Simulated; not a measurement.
**YbTl: a line through a two-coordinate scan**

One line of a two-coordinate grid on YbTl (Pm-3m, No. 221; 2 atoms in the cell): amplitude of mode 6 (86 cm⁻¹) is varied, at amplitude of mode 4 (86 cm⁻¹) = −0.210 Å.

Method: DFT PBEsol, scalar-relativistic, plane waves, PAW.

3 further runs of the same task are left out: 3 set aside as unsound or not needed.

### 1 Starting point

Symmetry: Pm-3m, No. 221, cubic system. Conventional cell: a = 3.762 Å, b = 3.762 Å, c = 3.762 Å, α = 90.00°, β = 90.00°, γ = 90.00°. Around Yb (site symmetry m-3m) lie 8 Tl at 3.26 Å. Tl (site symmetry m-3m) has 8 Yb at 3.26 Å as nearest neighbours.

Coordinates:

```xyz
2
Lattice="3.7616 0.0000 0.0000 0.0000 3.7616 0.0000 0.0000 0.0000 3.7616" Properties=species:S:1:pos:R:3 pbc="T T T"
Yb    0.0000    0.0000    0.0000
Tl    1.8808    1.8808    1.8808
```

It is the result of an earlier relaxation at this level (volume 26.61 Å³/atom; gap on the mesh: none (metal)).

### 2 The scan

The energy is mapped over two normal modes frozen in (zone-centre modes of the cell shown).

- amplitude of mode 4 (86 cm⁻¹), largest displacement: 11 values from −0.263 to 0.263 Å
- amplitude of mode 6 (86 cm⁻¹), largest displacement: 11 values from −0.263 to 0.263 Å

Nothing else is relaxed (the cell and all other modes fixed). Energies count from the relaxed high-symmetry cell. Points are written as (first, second).

The modes come from a phonon run on the reference cell, made beforehand.

Displacement patterns for an amplitude of 1 (Å):

| atom | x1 | y1 | z1 | x2 | y2 | z2 |
| --- | --- | --- | --- | --- | --- | --- |
| Yb1 | 1.000 | 0.000 | 0.000 | 0.000 | 0.000 | 1.000 |
| Tl2 | -0.847 | 0.000 | 0.000 | 0.000 | 0.000 | -0.847 |

### 3 The run at (−0.210 Å, −0.210 Å)

input.yaml

```yaml
crystal:
  lattice:
    - [3.7616302949, 0.0, 0.0]
    - [0.0, 3.7616302949, 0.0]
    - [0.0, 0.0, 3.7616302949]
  atoms:
    - { symbol: Yb, position: [-0.0559331948, 0.0, -0.0559331948] }
    - { symbol: Tl, position: [0.5473588971, 0.5, 0.5473588971] }
basis:
  ecutwfc: 420
kpoints:
  mp_grid: { grid: [12, 12, 12] }
hamiltonian:
  xc: pbesol
scf:
  occupations: { method: gaussian, width: 0.15 }
output:
  forces: true
  stress: true
  eigenvalues: true
```

The run is started by

```
dft run input.yaml --threads 2 --pin off --max-ram 5120MiB --backend cpu --events-out ev --progress --plain --runs-dir out
```

Output, shortened:

```text
Warning: RAYON_NUM_THREADS=2 ignored (pool sized by the plan → 2); use --threads N
[...]
Pseudopotentials: kind: paw
Pseudopotential: Yb, paw, valence charge 24, recommended cutoff 420 eV (normal), Yb.paw
Pseudopotential: Tl, paw, valence charge 13, recommended cutoff 420 eV (normal), Tl.paw
Functional definition: PBEsol
[...]
Crystal: 2 atoms, lattice volume = 53.227 Å³
Basis set: ecut = 420 eV, 1021 PW (Γ), exchange–correlation on 54×54×54 points (8 copies of the dense FFT grid, shifted against one another)
Bands: 23, of which v1, the nominal top of the filled ones, is band 19 counted from 1 (18 counted from 0)
Symmetry: 4 space group operations
Space group: Amm2 (ITA 38), of the structure as read, at distance tolerance 3.8e-5 Å
k-points: 301 of 1728 (time reversal used)
[...]
SCF iter   1: F=—  HF=-24972.688368 eV  |F-HF|=—  |Δ(HF+E_count)|=         —  Δρ=1.20e-2  dr2=6.48e-2  ethr=1.77e-3  ⟨swp⟩=5.7  Hψ=31670  notcnv=0
[...]
SCF iter   8: F=-24972.679168 eV  HF=-24972.679168 eV  |F-HF|=2.66e-8  |Δ(HF+E_count)|=   2.05e-7  Δρ=1.28e-5  dr2=6.18e-8  ethr=2.70e-10  ⟨swp⟩=5.9  Hψ=39177  notcnv=0
[...]
SCF converged after 8 iterations
Free energy (F): -24972.679168 eV
[...]
E sigma→0 (E₀):  -24972.669421 eV
Entropy (-TS):   -0.019495 eV (-9.747 meV/atom)
Fermi energy:    13.016826 eV
[...]
--- Forces (eV/Å), atoms counted from 1 ---
  atom   1  Yb     1.39024044     0.00000000     1.39024044
  atom   2  Tl    -1.39027064     0.00000000    -1.39027064
[...]
--- Stress (GPa, compression-positive) ---
        3.170035       0.000000       4.416145
        0.000000       6.186121       0.000000
        4.416145       0.000000       3.170035
  P = ⅓ Tr σ = 4.1754 GPa (41.754 kbar)
--- Band table (eV; the first three rows and the last of 301) ---
  k-point 0: bands = ["-38.5065", "-10.8775", "-10.8629", "-10.7863", "1.2044", "1.2638", "1.3963", "1.5256", "1.5325", "3.9815", "12.5576", "12.5701", "12.5818", "12.6034", "12.6158", "12.6218", "12.6371", "13.3724", "13.7190", "16.2818", "16.9108", "17.6315", "17.9831"]
[...]
```

Run time: 8.6 s. Hardware: 2 threads of AMD EPYC 9R45 (Zen 5), shared host; peak memory 0.68 GiB.

On the map this point reads 0.462 eV.

### 4 Point (−0.210 Å, −0.158 Å)

Changes to input.yaml since step 3:

```diff
@@ -6,4 +6,4 @@
   atoms:
-    - { symbol: Yb, position: [-0.0559331948, 0.0, -0.0559331948] }
-    - { symbol: Tl, position: [0.5473588971, 0.5, 0.5473588971] }
+    - { symbol: Yb, position: [-0.0559331948, 0.0, -0.0419498961] }
+    - { symbol: Tl, position: [0.5473588971, 0.5, 0.5355191728] }
 basis:
```

The run is started by

```
dft run input.yaml --threads 2 --pin off --max-ram 5120MiB --backend cpu --events-out ev --progress --plain --runs-dir out
```

Output, shortened:

```text
Warning: RAYON_NUM_THREADS=2 ignored (pool sized by the plan → 2); use --threads N
[...]
Pseudopotentials: kind: paw
Pseudopotential: Yb, paw, valence charge 24, recommended cutoff 420 eV (normal), Yb.paw
Pseudopotential: Tl, paw, valence charge 13, recommended cutoff 420 eV (normal), Tl.paw
Functional definition: PBEsol
[...]
Crystal: 2 atoms, lattice volume = 53.227 Å³
Basis set: ecut = 420 eV, 1021 PW (Γ), exchange–correlation on 54×54×54 points (8 copies of the dense FFT grid, shifted against one another)
Bands: 23, of which v1, the nominal top of the filled ones, is band 19 counted from 1 (18 counted from 0)
Symmetry: 2 space group operations
Space group: Pm (ITA 6), of the structure as read, at distance tolerance 3.8e-5 Å
k-points: 518 of 1728 (time reversal used)
[...]
SCF iter   1: F=—  HF=-24972.807832 eV  |F-HF|=—  |Δ(HF+E_count)|=         —  Δρ=1.31e-2  dr2=7.83e-2  ethr=1.77e-3  ⟨swp⟩=5.8  Hψ=55058  notcnv=0
[...]
SCF iter   8: F=-24972.797236 eV  HF=-24972.797236 eV  |F-HF|=4.07e-8  |Δ(HF+E_count)|=   2.37e-7  Δρ=1.54e-5  dr2=9.16e-8  ethr=2.70e-10  ⟨swp⟩=6.2  Hψ=70085  notcnv=0
[...]
SCF converged after 8 iterations
Free energy (F): -24972.797236 eV
[...]
E sigma→0 (E₀):  -24972.787378 eV
Entropy (-TS):   -0.019717 eV (-9.858 meV/atom)
Fermi energy:    13.029500 eV
[...]
--- Forces (eV/Å), atoms counted from 1 ---
  atom   1  Yb     1.21655734     0.00000000     1.04084654
  atom   2  Tl    -1.21660108     0.00000000    -1.04088037
[...]
--- Stress (GPa, compression-positive) ---
        2.018520       0.000000       3.334469
        0.000000       4.583064       0.000000
        3.334469       0.000000       2.932144
  P = ⅓ Tr σ = 3.1779 GPa (31.779 kbar)
--- Band table (eV; the first three rows and the last of 518) ---
  k-point 0: bands = ["-38.4966", "-10.8531", "-10.8398", "-10.7840", "1.2571", "1.3032", "1.4588", "1.5601", "1.5674", "3.9893", "12.5825", "12.5909", "12.5998", "12.6197", "12.6279", "12.6335", "12.6484", "13.4687", "13.8133", "16.3234", "16.7671", "17.4616", "18.0089"]
[...]
```

It took 14 s on 2 threads of AMD EPYC 9R45 (Zen 5), shared host; peak memory 0.88 GiB.

That is 0.344 eV from the zero.

### 5 Point (−0.210 Å, −0.105 Å)

Changes to input.yaml since step 4:

```diff
@@ -6,4 +6,4 @@
   atoms:
-    - { symbol: Yb, position: [-0.0559331948, 0.0, -0.0419498961] }
-    - { symbol: Tl, position: [0.5473588971, 0.5, 0.5355191728] }
+    - { symbol: Yb, position: [-0.0559331948, 0.0, -0.0279665974] }
+    - { symbol: Tl, position: [0.5473588971, 0.5, 0.5236794485] }
 basis:
```

The run is started by

```
dft run input.yaml --threads 2 --pin off --max-ram 5120MiB --backend cpu --events-out ev --progress --plain --runs-dir out
```

Output, shortened:

```text
Warning: RAYON_NUM_THREADS=2 ignored (pool sized by the plan → 2); use --threads N
[...]
Pseudopotentials: kind: paw
Pseudopotential: Yb, paw, valence charge 24, recommended cutoff 420 eV (normal), Yb.paw
Pseudopotential: Tl, paw, valence charge 13, recommended cutoff 420 eV (normal), Tl.paw
Functional definition: PBEsol
[...]
Crystal: 2 atoms, lattice volume = 53.227 Å³
Basis set: ecut = 420 eV, 1021 PW (Γ), exchange–correlation on 54×54×54 points (8 copies of the dense FFT grid, shifted against one another)
Bands: 23, of which v1, the nominal top of the filled ones, is band 19 counted from 1 (18 counted from 0)
Symmetry: 2 space group operations
Space group: Pm (ITA 6), of the structure as read, at distance tolerance 3.8e-5 Å
k-points: 518 of 1728 (time reversal used)
[...]
SCF iter   1: F=—  HF=-24972.893467 eV  |F-HF|=—  |Δ(HF+E_count)|=         —  Δρ=1.40e-2  dr2=9.11e-2  ethr=1.77e-3  ⟨swp⟩=5.8  Hψ=55455  notcnv=0
[...]
SCF iter   8: F=-24972.881444 eV  HF=-24972.881444 eV  |F-HF|=4.78e-8  |Δ(HF+E_count)|=   2.33e-7  Δρ=1.60e-5  dr2=9.99e-8  ethr=2.70e-10  ⟨swp⟩=6.3  Hψ=71486  notcnv=0
[...]
SCF converged after 8 iterations
Free energy (F): -24972.881444 eV
[...]
E sigma→0 (E₀):  -24972.871526 eV
Entropy (-TS):   -0.019836 eV (-9.918 meV/atom)
Fermi energy:    13.039317 eV
[...]
--- Forces (eV/Å), atoms counted from 1 ---
  atom   1  Yb     1.09218709     0.00000000     0.69316619
  atom   2  Tl    -1.09223592     0.00000000    -0.69319049
[...]
--- Stress (GPa, compression-positive) ---
        1.206812       0.000000       2.232651
        0.000000       3.444969       0.000000
        2.232651       0.000000       2.725948
  P = ⅓ Tr σ = 2.4592 GPa (24.592 kbar)
--- Band table (eV; the first three rows and the last of 518) ---
  k-point 0: bands = ["-38.4895", "-10.8328", "-10.8234", "-10.7851", "1.2931", "1.3349", "1.5069", "1.5854", "1.5906", "3.9948", "12.6013", "12.6057", "12.6134", "12.6327", "12.6367", "12.6413", "12.6560", "13.5239", "13.9251", "16.3571", "16.5859", "17.3891", "18.0292"]
[...]
```

Run time: 14 s. Hardware: 2 threads of AMD EPYC 9R45 (Zen 5), shared host; peak memory 0.88 GiB.

That is 0.260 eV from the zero.

### 6 Changing settings: chi_scale 0.3

Changes to input.yaml since step 5:

```diff
@@ -16,5 +16,6 @@
   occupations: { method: gaussian, width: 0.15 }
+  initial_density: { chi_scale: 0.3 }
 output:
   forces: true
+  eigenvalues: true
   stress: true
-  eigenvalues: true
```

The run is started by

```
dft run input.yaml --threads 2 --pin off --max-ram 5120MiB --backend cpu --events-out ev --progress --plain --runs-dir out
```

Output, shortened:

```text
Warning: RAYON_NUM_THREADS=2 ignored (pool sized by the plan → 2); use --threads N
[...]
Pseudopotentials: kind: paw
Pseudopotential: Yb, paw, valence charge 24, recommended cutoff 420 eV (normal), Yb.paw
Pseudopotential: Tl, paw, valence charge 13, recommended cutoff 420 eV (normal), Tl.paw
Functional definition: PBEsol
[...]
Crystal: 2 atoms, lattice volume = 53.227 Å³
Basis set: ecut = 420 eV, 1021 PW (Γ), exchange–correlation on 54×54×54 points (8 copies of the dense FFT grid, shifted against one another)
Bands: 23, of which v1, the nominal top of the filled ones, is band 19 counted from 1 (18 counted from 0)
Symmetry: 2 space group operations
Space group: Pm (ITA 6), of the structure as read, at distance tolerance 3.8e-5 Å
k-points: 518 of 1728 (time reversal used)
[...]
SCF iter   1: F=—  HF=-24973.027346 eV  |F-HF|=—  |Δ(HF+E_count)|=         —  Δρ=2.78e-2  dr2=5.19e-1  ethr=3.10e-3  ⟨swp⟩=5.5  Hψ=54757  notcnv=0
[...]
SCF iter  10: F=-24972.881444 eV  HF=-24972.881444 eV  |F-HF|=2.09e-8  |Δ(HF+E_count)|=   2.67e-8  Δρ=6.53e-6  dr2=2.39e-8  ethr=2.70e-10  ⟨swp⟩=7.8  Hψ=66560  notcnv=0
[...]
SCF converged after 10 iterations
Free energy (F): -24972.881444 eV
[...]
E sigma→0 (E₀):  -24972.871529 eV
Entropy (-TS):   -0.019831 eV (-9.916 meV/atom)
Fermi energy:    13.039230 eV
[...]
--- Forces (eV/Å), atoms counted from 1 ---
  atom   1  Yb     1.09220598     0.00000000     0.69316777
  atom   2  Tl    -1.09223761     0.00000000    -0.69318541
[...]
--- Stress (GPa, compression-positive) ---
        1.207476       0.000000       2.232621
        0.000000       3.445569       0.000000
        2.232623       0.000000       2.726561
  P = ⅓ Tr σ = 2.4599 GPa (24.599 kbar)
--- Band table (eV; the first three rows and the last of 518) ---
  k-point 0: bands = ["-38.4897", "-10.8330", "-10.8235", "-10.7851", "1.2931", "1.3348", "1.5069", "1.5853", "1.5906", "3.9947", "12.6011", "12.6055", "12.6133", "12.6326", "12.6365", "12.6412", "12.6558", "13.5239", "13.9251", "16.3570", "16.5858", "17.3891", "18.0291"]
[...]
```

Run time: 15 s. Hardware: 2 threads of AMD EPYC 9R45 (Zen 5), shared host; peak memory 0.86 GiB.

| run | ending | energy change | pressure (GPa) | gap (eV) | force (eV/Å) | cycles | time |
| --- | --- | --- | --- | --- | --- | --- | --- |
| step 5 | converged | 0 | 2.5 | 0.00 | 1.29 | 8 | 14 s |
| variant | converged | 0.0 meV/atom | 2.5 | 0.00 | 1.29 | 10 | 15 s |

With the changed start the energy agrees within 0.5 meV/atom. Cost: 10 SCF cycles against 8.

(Part 1 of 2 ends here.)
